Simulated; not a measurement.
# C2H8GaN (GaH2(NMe2)): the cost of one run

Method: the settings change from run to run; program: unnamed code, Gaussian basis.

## Step 1: The geometry

The geometry comes from an earlier relaxation with r2SCAN-D4/def2-SVP; it is a stationary point, not always the lowest conformer.

12 atoms, charge 0, spin multiplicity 1.

Atoms are counted from 1 here; the program's logs count them from 0.

Bond lengths: Ga1–H2 1.556 Å, Ga1–H3 1.556 Å, Ga1–N4 1.825 Å, N4–C5 1.446 Å, N4–C6 1.446 Å, C5–H7 1.109 Å, C5–H8 1.101 Å, C5–H9 1.109 Å, C6–H10 1.101 Å, C6–H11 1.109 Å, C6–H12 1.109 Å. Angles: H2–Ga1–H3 128.8°, H2–Ga1–N4 115.6°, H3–Ga1–N4 115.6°, Ga1–N4–C5 123.5°, Ga1–N4–C6 123.6°, C5–N4–C6 112.9°, N4–C5–H7 111.6°, N4–C5–H8 110.9°, N4–C5–H9 111.7°, H7–C5–H8 107.8°, H7–C5–H9 106.8°, H8–C5–H9 107.8°, N4–C6–H10 110.9°, N4–C6–H11 111.7°, N4–C6–H12 111.7°, H10–C6–H11 107.8°, H10–C6–H12 107.8°, H11–C6–H12 106.8°.

## Step 2: CAM-B3LYP/def2-TZVP

This run has multiplicity 3, restricted open-shell orbitals, D3(BJ) with three-body dispersion.

in.yaml reads:

```yaml
crystal:
  periodic: [false, false, false]
  atoms:
    - {symbol: Ga, position_ang: [0.955996, 1.644118, 0.002124]}
    - {symbol: H, position_ang: [1.724353, 1.978385, -1.309524]}
    - {symbol: H, position_ang: [0.864314, 2.473357, 1.316100]}
    - {symbol: N, position_ang: [0.038598, 0.066923, -0.000321]}
    - {symbol: C, position_ang: [-0.733406, -0.409418, 1.125817]}
    - {symbol: C, position_ang: [0.007946, -0.838174, -1.127649]}
    - {symbol: H, position_ang: [-1.800774, -0.552364, 0.859177]}
    - {symbol: H, position_ang: [-0.687518, 0.304360, 1.962357]}
    - {symbol: H, position_ang: [-0.361235, -1.387918, 1.493029]}
    - {symbol: H, position_ang: [0.604476, -0.442941, -1.963909]}
    - {symbol: H, position_ang: [0.413658, -1.836159, -0.862585]}
    - {symbol: H, position_ang: [-1.026407, -1.000178, -1.494616]}
basis:
  gaussian: {orbitals: def2-TZVP}
magnetization: {spin_polarized: false, initial_magnetization: 2}
hamiltonian: {xc: {name: CAM-B3LYP}, dispersion: d3bjatm}
output: {forces: true}
```

Launch:

```
dft run in.yaml --threads 4 --pin off --events-out ev --progress --plain --max-ram 3916MiB
```

Q: Estimate wall time and peak memory on 4 threads of Arm Neoverse V2, shared host.

About 9.5 s, with a peak of 0.89 GiB.
